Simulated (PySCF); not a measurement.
**WO2⁻ (quartet): changing the method**

Starting from one script, swap the method and compare what comes out for WO2⁻ (quartet).

Method: method and basis as typed in the scripts; program: PySCF 2.14.0.

4 further runs of the same task are left out: 2 for a known fault of the program, 2 that didn't finish.

### 1 The starting structure

WO2⁻ (quartet): 3 atoms, charge -1, spin multiplicity 4.

Bond lengths: W1–O2 1.769 Å, W1–O3 1.769 Å. Angles: O2–W1–O3 130.7°.

### 2 The base run

input.py

```python
from pyscf import gto, scf, mp

mol = gto.M(
    atom='W -0.0007 0.1088 0; O 0.004 -0.629 1.608; O 0.004 -0.629 -1.608',
    basis='sbkjc',
    ecp={'W': 'sbkjc', 'O': 'sbkjc'},
    charge=-1,
    spin=3,
    symmetry=True,
    verbose=4,
)
mf = scf.UHF(mol)
mf.level_shift = 0.3
mf.kernel()
mp.MP2(mf).kernel()
mf.dip_moment()
print('orbital energies (hartree):', [e[max(0, n-3):n+3].round(4) for e, n in zip(mf.mo_energy, mol.nelec)])
```

Run with:

```console
> OMP_NUM_THREADS=1 python input.py
```

Standard output, shortened:

```text
[lines on the frontier levels of each cycle are left out]
PySCF version 2.14.0

[INPUT] verbose = 4
[INPUT] num. atoms = 3
[INPUT] num. electrons = 27
[INPUT] charge = -1
[INPUT] spin (= nelec alpha-beta = 2S) = 3
[INPUT] symmetry True subgroup None
[INPUT] Mole.unit = angstrom
[INPUT] Symbol           X                Y                Z      unit          X                Y                Z       unit  Magmom
[INPUT]  1 W     -0.000700000000   0.108800000000   0.000000000000 AA   -0.001322808287   0.205602202353   0.000000000000 Bohr   0.0
[INPUT]  2 O      0.004000000000  -0.629000000000   1.608000000000 AA    0.007558904498  -1.188637732351   3.038679608301 Bohr   0.0
[INPUT]  3 O      0.004000000000  -0.629000000000  -1.608000000000 AA    0.007558904498  -1.188637732351  -3.038679608301 Bohr   0.0

nuclear repulsion = 56.1735973258884
point group symmetry = C2v
symmetry origin: [ 0.00025616 -0.04226267  0.        ]
symmetry axis x: [-9.99979710e-01 -6.37016080e-03  5.32415228e-20]
symmetry axis y: [0.00000000e+00 8.35795587e-18 1.00000000e+00]
symmetry axis z: [ 6.37016080e-03 -9.99979710e-01  8.35778629e-18]
num. orbitals of irrep A1 = 20
num. orbitals of irrep A2 = 5
num. orbitals of irrep B1 = 9
num. orbitals of irrep B2 = 13
number of shells = 19
number of NR pGTOs = 85
number of NR cGTOs = 47
basis = sbkjc
ecp = {'W': 'sbkjc', 'O': 'sbkjc'}

******** <class 'pyscf.scf.uhf_symm.SymAdaptedUHF'> ********
method = SymAdaptedUHF
initial guess = minao
damping factor = 0
level_shift factor = 0.3
DIIS = <class 'pyscf.scf.diis.CDIIS'>
diis_start_cycle = 1
diis_space = 8
diis_damp = 0
SCF conv_tol = 1e-09
SCF conv_tol_grad = None
SCF max_cycles = 50
direct_scf = True
direct_scf_tol = 1e-13
number electrons alpha = 15  beta = 12
Freeze 0 electrons in irreps []
    27 free electrons in irreps A1 A2 B1 B2
Set gradient conv threshold to 3.16228e-05
init E= -94.3643533283477

cycle= 1 E= -97.0289455454436  delta_E= -2.66  |g|= 1.26  |ddm|= 5.03
cycle= 2 E= -97.0713324018543  delta_E= -0.0424  |g|= 1.76  |ddm|= 4.43
cycle= 3 E= -98.1663932725166  delta_E= -1.1  |g|= 0.685  |ddm|=  0.8
cycle= 4 E= -98.4152020331223  delta_E= -0.249  |g|= 0.231  |ddm|= 0.475
cycle= 5 E= -98.4696463364741  delta_E= -0.0544  |g|= 0.0728  |ddm|= 0.332
cycle= 6 E= -98.482866119266  delta_E= -0.0132  |g|= 0.0446  |ddm|= 0.213
cycle= 7 E= -98.4895754728667  delta_E= -0.00671  |g|= 0.0287  |ddm|= 0.174
cycle= 8 E= -98.4926117046174  delta_E= -0.00304  |g|= 0.0159  |ddm|= 0.107
cycle= 9 E= -98.4939342105698  delta_E= -0.00132  |g|= 0.0108  |ddm|= 0.0687
cycle= 10 E= -98.4947161923176  delta_E= -0.000782  |g|= 0.00743  |ddm|= 0.0592
[... 5 lines of further cycles left out ...]
cycle= 16 E= -98.4953199058328  delta_E= -5.09e-06  |g|= 0.000699  |ddm|= 0.00517
cycle= 17 E= -98.495321869187  delta_E= -1.96e-06  |g|= 0.000454  |ddm|= 0.00317
cycle= 18 E= -98.4953226464086  delta_E= -7.77e-07  |g|= 0.000277  |ddm|= 0.00224
cycle= 19 E= -98.4953228688499  delta_E= -2.22e-07  |g|= 0.000167  |ddm|= 0.00112
cycle= 20 E= -98.4953229495174  delta_E= -8.07e-08  |g|= 8.81e-05  |ddm|= 0.000612
cycle= 21 E= -98.4953229747526  delta_E= -2.52e-08  |g|= 4.93e-05  |ddm|= 0.000317
cycle= 22 E= -98.4953229847842  delta_E= -1e-08  |g|= 3.13e-05  |ddm|= 0.000265
cycle= 23 E= -98.4953229871628  delta_E= -2.38e-09  |g|= 2.06e-05  |ddm|= 0.000167
cycle= 24 E= -98.4953229881704  delta_E= -1.01e-09  |g|= 1.21e-05  |ddm|= 6.35e-05
cycle= 25 E= -98.4953229885971  delta_E= -4.27e-10  |g|= 5.93e-06  |ddm|= 4.31e-05
Extra cycle  E= -98.4953229886936  delta_E= -9.65e-11  |g|= 3.94e-06  |ddm|= 1.79e-05
converged SCF energy = -98.4953229886936  <S^2> = 3.9892785  2S+1 = 4.1179017

******** <class 'pyscf.mp.ump2.UMP2'> ********
nocc = (np.int64(15), np.int64(12)), nmo = (47, 47)
E(UMP2) = -98.9288380806975  E_corr = -0.433515092003896
E(SCS-UMP2) = -98.891360776001  E_corr = -0.396037787307392
E_corr(same-spin) = -0.143284988189173
E_corr(oppo-spin) = -0.290230103814723

WARN: System has nonzero charge -1; the dipole moment is origin-dependent.
Location of origin: [0. 0. 0.]

Dipole moment(X, Y, Z, Debye): -0.01549,  2.43667,  0.00000
orbital energies (hartree): [array([-0.1958, -0.1383, -0.1379,  0.2258,  0.2385,  0.2416]), array([-0.3018, -0.2975, -0.2728,  0.1904,  0.2275,  0.24  ])]
```

Run time: 2.1 s. Hardware: 1 thread of Arm Neoverse N1, shared host; peak memory 0.13 GiB.

It gives: E(SCF) = -98.495323 Eh, E(MP2) − E(SCF) = -0.43352 Eh, ⟨S²⟩ = 3.989.

The dipole of an ion depends on the origin. No search for the lowest state was made; open d or f shells can end in a higher solution. The quartet is typed in the script; nothing here shows that it is the ground state.

### 3 SCF alone

Run 1 changes step after the SCF: mp2 → none.

input.py: that of step 2 with these lines changed.

```diff
@@ -1,2 +1,2 @@
-from pyscf import gto, scf, mp
+from pyscf import gto, scf
 
@@ -14,3 +14,2 @@
 mf.kernel()
-mp.MP2(mf).kernel()
 mf.dip_moment()
```

Run with:

```console
> OMP_NUM_THREADS=1 python input.py
```

Standard output, shortened:

```text
[lines on the frontier levels of each cycle are left out]
[... 48 set-up lines left out, the same as in an earlier log ...]
init E= -94.3643533283477

cycle= 1 E= -97.0289455454436  delta_E= -2.66  |g|= 1.26  |ddm|= 5.03
cycle= 2 E= -97.0713324018543  delta_E= -0.0424  |g|= 1.76  |ddm|= 4.43
cycle= 3 E= -98.1663932725166  delta_E= -1.1  |g|= 0.685  |ddm|=  0.8
cycle= 4 E= -98.4152020331223  delta_E= -0.249  |g|= 0.231  |ddm|= 0.475
cycle= 5 E= -98.4696463364741  delta_E= -0.0544  |g|= 0.0728  |ddm|= 0.332
cycle= 6 E= -98.482866119266  delta_E= -0.0132  |g|= 0.0446  |ddm|= 0.213
cycle= 7 E= -98.4895754728667  delta_E= -0.00671  |g|= 0.0287  |ddm|= 0.174
cycle= 8 E= -98.4926117046174  delta_E= -0.00304  |g|= 0.0159  |ddm|= 0.107
cycle= 9 E= -98.4939342105698  delta_E= -0.00132  |g|= 0.0108  |ddm|= 0.0687
cycle= 10 E= -98.4947161923176  delta_E= -0.000782  |g|= 0.00743  |ddm|= 0.0592
[... 5 lines of further cycles left out ...]
cycle= 16 E= -98.4953199058328  delta_E= -5.09e-06  |g|= 0.000699  |ddm|= 0.00517
cycle= 17 E= -98.495321869187  delta_E= -1.96e-06  |g|= 0.000454  |ddm|= 0.00317
cycle= 18 E= -98.4953226464086  delta_E= -7.77e-07  |g|= 0.000277  |ddm|= 0.00224
cycle= 19 E= -98.4953228688499  delta_E= -2.22e-07  |g|= 0.000167  |ddm|= 0.00112
cycle= 20 E= -98.4953229495174  delta_E= -8.07e-08  |g|= 8.81e-05  |ddm|= 0.000612
cycle= 21 E= -98.4953229747526  delta_E= -2.52e-08  |g|= 4.93e-05  |ddm|= 0.000317
cycle= 22 E= -98.4953229847842  delta_E= -1e-08  |g|= 3.13e-05  |ddm|= 0.000265
cycle= 23 E= -98.4953229871628  delta_E= -2.38e-09  |g|= 2.06e-05  |ddm|= 0.000167
cycle= 24 E= -98.4953229881704  delta_E= -1.01e-09  |g|= 1.21e-05  |ddm|= 6.35e-05
cycle= 25 E= -98.4953229885971  delta_E= -4.27e-10  |g|= 5.93e-06  |ddm|= 4.31e-05
Extra cycle  E= -98.4953229886936  delta_E= -9.65e-11  |g|= 3.94e-06  |ddm|= 1.79e-05
converged SCF energy = -98.4953229886936  <S^2> = 3.9892785  2S+1 = 4.1179017

WARN: System has nonzero charge -1; the dipole moment is origin-dependent.
Location of origin: [0. 0. 0.]

Dipole moment(X, Y, Z, Debye): -0.01549,  2.43667,  0.00000
orbital energies (hartree): [array([-0.1958, -0.1383, -0.1379,  0.2258,  0.2385,  0.2416]), array([-0.3018, -0.2975, -0.2728,  0.1904,  0.2275,  0.24  ])]
```

Run time: 1.6 s. Hardware: 1 thread of Arm Neoverse N1, shared host.

This run: E(SCF) = -98.495323 Eh (no change), ⟨S²⟩ = 3.989.

### 4 Stability test

Run 2 changes step after the SCF: mp2 → stability; point-group symmetry: on → off.

input.py: that of step 2 with these lines changed.

```diff
@@ -1,2 +1,2 @@
-from pyscf import gto, scf, mp
+from pyscf import gto, scf
 
@@ -8,3 +8,2 @@
     spin=3,
-    symmetry=True,
     verbose=4,
@@ -14,3 +13,3 @@
 mf.kernel()
-mp.MP2(mf).kernel()
+mf.stability(internal=True, external=True)
 mf.dip_moment()
```

Run with:

```console
> OMP_NUM_THREADS=1 python input.py
```

Standard output:

```text
[... 7 set-up lines left out, the same as in an earlier log ...]
[INPUT] symmetry False subgroup None
[... 13 set-up lines left out, the same as in an earlier log ...]
******** <class 'pyscf.scf.uhf.UHF'> ********
method = UHF
[... 14 set-up lines left out, the same as in an earlier log ...]
init E= -94.3643533283477
[... the frontier-level lines of each cycle are left out ...]

cycle= 1 E= -97.028945545444  delta_E= -2.66  |g|= 1.26  |ddm|= 5.03
cycle= 2 E= -97.0713324018545  delta_E= -0.0424  |g|= 1.76  |ddm|= 4.43
cycle= 3 E= -98.1663932725167  delta_E= -1.1  |g|= 0.685  |ddm|=  0.8
cycle= 4 E= -98.4152020331225  delta_E= -0.249  |g|= 0.231  |ddm|= 0.475
cycle= 5 E= -98.4696463364739  delta_E= -0.0544  |g|= 0.0728  |ddm|= 0.332
cycle= 6 E= -98.4828661192662  delta_E= -0.0132  |g|= 0.0446  |ddm|= 0.213
cycle= 7 E= -98.4895754728667  delta_E= -0.00671  |g|= 0.0287  |ddm|= 0.174
cycle= 8 E= -98.4926117046177  delta_E= -0.00304  |g|= 0.0159  |ddm|= 0.107
cycle= 9 E= -98.4939342105696  delta_E= -0.00132  |g|= 0.0108  |ddm|= 0.0687
cycle= 10 E= -98.4947161923177  delta_E= -0.000782  |g|= 0.00743  |ddm|= 0.0592
cycle= 11 E= -98.4950470875297  delta_E= -0.000331  |g|= 0.00525  |ddm|= 0.0371
cycle= 12 E= -98.4952210413802  delta_E= -0.000174  |g|= 0.00376  |ddm|= 0.0303
cycle= 13 E= -98.4952754025881  delta_E= -5.44e-05  |g|= 0.00235  |ddm|= 0.0142
cycle= 14 E= -98.4953037013681  delta_E= -2.83e-05  |g|= 0.00154  |ddm|= 0.012
cycle= 15 E= -98.4953148128229  delta_E= -1.11e-05  |g|= 0.00109  |ddm|= 0.00723
cycle= 16 E= -98.4953199058327  delta_E= -5.09e-06  |g|= 0.000699  |ddm|= 0.00517
cycle= 17 E= -98.4953218691868  delta_E= -1.96e-06  |g|= 0.000454  |ddm|= 0.00317
cycle= 18 E= -98.4953226464084  delta_E= -7.77e-07  |g|= 0.000277  |ddm|= 0.00224
cycle= 19 E= -98.4953228688498  delta_E= -2.22e-07  |g|= 0.000167  |ddm|= 0.00112
cycle= 20 E= -98.4953229495174  delta_E= -8.07e-08  |g|= 8.81e-05  |ddm|= 0.000612
cycle= 21 E= -98.4953229747524  delta_E= -2.52e-08  |g|= 4.93e-05  |ddm|= 0.000317
cycle= 22 E= -98.495322984783  delta_E= -1e-08  |g|= 3.13e-05  |ddm|= 0.000265
cycle= 23 E= -98.4953229871643  delta_E= -2.38e-09  |g|= 2.06e-05  |ddm|= 0.000167
cycle= 24 E= -98.4953229881388  delta_E= -9.75e-10  |g|= 1.24e-05  |ddm|= 6.35e-05
Extra cycle  E= -98.4953229884886  delta_E= -3.5e-10  |g|= 8.7e-06  |ddm|= 3.65e-05
converged SCF energy = -98.4953229884886  <S^2> = 3.9892807  2S+1 = 4.1179027
uhf_internal: lowest eigs of H = [0.10474838 0.12325604 0.13121255]
<class 'pyscf.scf.uhf.UHF'> wavefunction is stable in the internal stability analysis
uhf_real2complex: lowest eigs of H = [0.07767122 0.08914512 0.14096821]
<class 'pyscf.scf.uhf.UHF'> wavefunction is stable in the real -> complex stability analysis
uhf_external: lowest eigs of H = [1.41402886e-05 3.92711173e-02 4.04223226e-02]
<class 'pyscf.scf.uhf.UHF'> wavefunction is stable in the UHF/UKS -> GHF/GKS stability analysis

WARN: System has nonzero charge -1; the dipole moment is origin-dependent.
Location of origin: [0. 0. 0.]

Dipole moment(X, Y, Z, Debye): -0.01549,  2.43664, -0.00002
orbital energies (hartree): [array([-0.1958, -0.1383, -0.1379,  0.2258,  0.2385,  0.2416]), array([-0.3018, -0.2975, -0.2728,  0.1904,  0.2275,  0.24  ])]
```

It took 3 s on 1 thread of Arm Neoverse N1, shared host.

This run: E(SCF) = -98.495323 Eh (no change), ⟨S²⟩ = 3.989, internal stable; real -> complex stable; UHF/UKS -> GHF/GKS stable.

### 5 All runs together

```
           run  E(SCF) (hartree)  from base (eV)  cycles  gap, α spin (eV)               after the SCF
          base        -98.495323               0      25              9.90  MP2 correlation -11.797 eV
     SCF alone        -98.495323          0.0000      25              9.90                         n/a
stability test        -98.495323          0.0000      24              9.90                      stable
```

Wall time on 1 thread of Arm Neoverse N1, shared host, start-up included: base 2.1 s; SCF alone 1.6 s; stability test 3 s.

In words: Total energies from different bases, Hamiltonians or methods carry different errors, so properties are taken as differences within one set-up.
